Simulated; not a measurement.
# CH3NOSSi (SMILES [H]/N=C1/S[SiH]1O) at HF/3-21G

Aim: the vertical ionisation energy of CH3NOSSi at HF/3-21G, from 2 runs. 

Program for the calculation: unnamed code.

93 further runs of the same task are left out: 93 set aside as unsound or not needed. Runs told in other sessions of the task aren't counted.

## Step 1: The structure to begin with

CH3NOSSi has 8 atoms, charge 0, and is taken as a singlet. SMILES: `[H]/N=C1/S[SiH]1O`. Geometry: relaxed at PBE0-D4/def2-TZVP. This is one conformer, not always the lowest.

Bond lengths: N1–C2 1.252 Å, C2–S3 1.831 Å, C2–Si4 1.825 Å, S3–Si4 2.100 Å, Si4–O5 1.628 Å, N1–H6 1.020 Å, Si4–H7 1.472 Å, O5–H8 0.960 Å. Some angles: N1–C2–S3 127.6°, N1–C2–Si4 162.3°, S3–C2–Si4 70.1°, C2–S3–Si4 54.8°, C2–Si4–S3 55.1°, C2–Si4–O5 124.0°, S3–Si4–O5 121.8°, C2–N1–H6 110.6°, C2–Si4–H7 122.3°, S3–Si4–H7 120.6°.

## Step 2: The energy at HF/3-21G

File in.yaml:

```yaml
crystal:
  periodic: [false, false, false]
  atoms:
    - {symbol: N, position_ang: [0.190900, 1.673800, 1.393300]}
    - {symbol: C, position_ang: [0.219800, 0.565600, 0.811600]}
    - {symbol: S, position_ang: [-0.007900, -1.092800, 1.554500]}
    - {symbol: Si, position_ang: [0.323000, -0.715300, -0.484600]}
    - {symbol: O, position_ang: [-0.831600, -0.972800, -1.603400]}
    - {symbol: H, position_ang: [0.347300, 2.431900, 0.729100]}
    - {symbol: H, position_ang: [1.597600, -1.091500, -1.118200]}
    - {symbol: H, position_ang: [-1.746800, -0.856000, -1.337900]}
basis:
  gaussian:
    orbitals: 3-21G.json
hamiltonian:
  xc: hf
accuracy: high
output:
  orbitals: {seedname: orbitals}
```

The basis set 3-21G is read from a file made from the Basis Set Exchange's data (not shown).

Run with:

```sh
dft run in.yaml --threads 1 --pin off --max-ram 2610MiB --events-out events.jsonl --progress --plain --runs-dir runs
```

Log:

```text
Warning: RAYON_NUM_THREADS=1 ignored (pool sized by the plan → 1); use --threads N
Functional definition: HF
  name "HF"
  exchange = exact_x
  correlation = 0
1385 factors; integrals over basis functions are off by at most 8.2e-9 eV
mean field evaluation 1: about -23150.8432 eV, gradient 3.8e1 eV
mean field evaluation 2: about -23151.2385 eV, gradient 3.9e1 eV
mean field evaluation 4: about -23154.6989 eV, gradient 3.1e0 eV
mean field evaluation 8: about -23154.7804 eV, gradient 5.9e-1 eV
mean field evaluation 16: about -23154.7846 eV, gradient 2.6e-8 eV
mean field -23154.78463662 eV, -850.9226405189 hartree, gradient 8.6e-8 eV, S^2 0.000000; 0 other end points of the search recorded, 0 dependent functions left out
reference -23154.78463662 eV, -850.9226405189 hartree; 27, 27 occupied and 32, 32 virtual orbitals, 1385 factors
Total energy: -23154.78463662 eV, -850.9226405189 hartree
```

Wall time 1 s (1 thread of Arm Neoverse V2, shared host); peak memory 0.14 GiB.

## Step 3: The doublet cation

File molecule.yaml:

```yaml
basis:
  gaussian:
    orbitals: 3-21G.json
crystal:
  periodic: [false, false, false]
  atoms:
    - symbol: "N"
      position_ang: [0.190900, 1.673800, 1.393300]
    - symbol: C
      position_ang: [0.219800, 0.565600, 0.811600]
    - symbol: S
      position_ang: [-0.007900, -1.092800, 1.554500]
    - symbol: Si
      position_ang: [0.323000, -0.715300, -0.484600]
    - symbol: O
      position_ang: [-0.831600, -0.972800, -1.603400]
    - symbol: H
      position_ang: [0.347300, 2.431900, 0.729100]
    - symbol: H
      position_ang: [1.597600, -1.091500, -1.118200]
    - symbol: H
      position_ang: [-1.746800, -0.856000, -1.337900]
total_charge: 1
magnetization:
  spin_polarized: true
  initial_magnetization: 1
hamiltonian:
  xc: hf
accuracy: high
output: {orbitals: {seedname: orbitals}}
```

The basis set 3-21G is read from a file made from the Basis Set Exchange's data (not shown).

Run with:

```sh
dft run molecule.yaml --threads 1 --pin off --max-ram 2610MiB --events-out events.jsonl --progress --plain --runs-dir runs
```

Log:

```text
Warning: RAYON_NUM_THREADS=1 ignored (pool sized by the plan → 1); use --threads N
[... 4 set-up lines as earlier in the session ...]
1384 factors; integrals over basis functions are off by at most 8.2e-9 eV
mean field evaluation 1: about -23140.6246 eV, gradient 3.4e1 eV
mean field evaluation 2: about -23141.0126 eV, gradient 3.4e1 eV
mean field evaluation 4: about -23145.9342 eV, gradient 3.2e0 eV
mean field evaluation 8: about -23146.2168 eV, gradient 1.1e0 eV
mean field evaluation 16: about -23146.4302 eV, gradient 7.0e-2 eV
mean field evaluation 32: about -23145.4729 eV, gradient 6.4e0 eV
mean field evaluation 64: about -23146.2562 eV, gradient 6.6e-1 eV
mean field evaluation 96: about -23142.5629 eV, gradient 4.3e0 eV
mean field evaluation 128: about -23146.2714 eV, gradient 1.4e-1 eV
mean field -23146.43038145 eV, -850.6156273042 hartree, gradient 2.2e-8 eV, S^2 0.932740; 2 other end points of the search recorded, 0 dependent functions left out
reference -23146.43038145 eV, -850.6156273042 hartree; 27, 26 occupied and 32, 33 virtual orbitals, 1384 factors
Total energy: -23146.43038145 eV, -850.6156273042 hartree
```

Wall time 5.1 s (1 thread of Arm Neoverse V2, shared host); peak memory 0.24 GiB.

## Step 4: Results

Level: HF/3-21G.

| quantity | value |
| --- | --- |
| singlet CH3NOSSi: total energy | -850.92264 Eh |
| singlet CH3NOSSi: HOMO energy | -9.79 eV |
| singlet CH3NOSSi: LUMO energy | 2.98 eV |
| singlet CH3NOSSi: HOMO–LUMO gap | 12.77 eV |
| doublet cation: total energy | -850.61563 Eh |
| doublet cation: HOMO energy (highest over α and β) | -16.17 eV |
| doublet cation: LUMO energy (lowest over α and β) | -6.48 eV |
| doublet cation: ⟨S²⟩ | 0.933 |
| vertical ionisation energy (to the doublet cation) | 8.354 eV |

What this shows: Removing an electron at fixed nuclei costs 8.35 eV (193 kcal/mol). The negative HOMO energy of the first species, 9.79 eV, lies 1.44 eV above that difference. ⟨S²⟩ (doublet cation) is 0.93 where a pure doublet has 0.75: the reference is spin-contaminated.
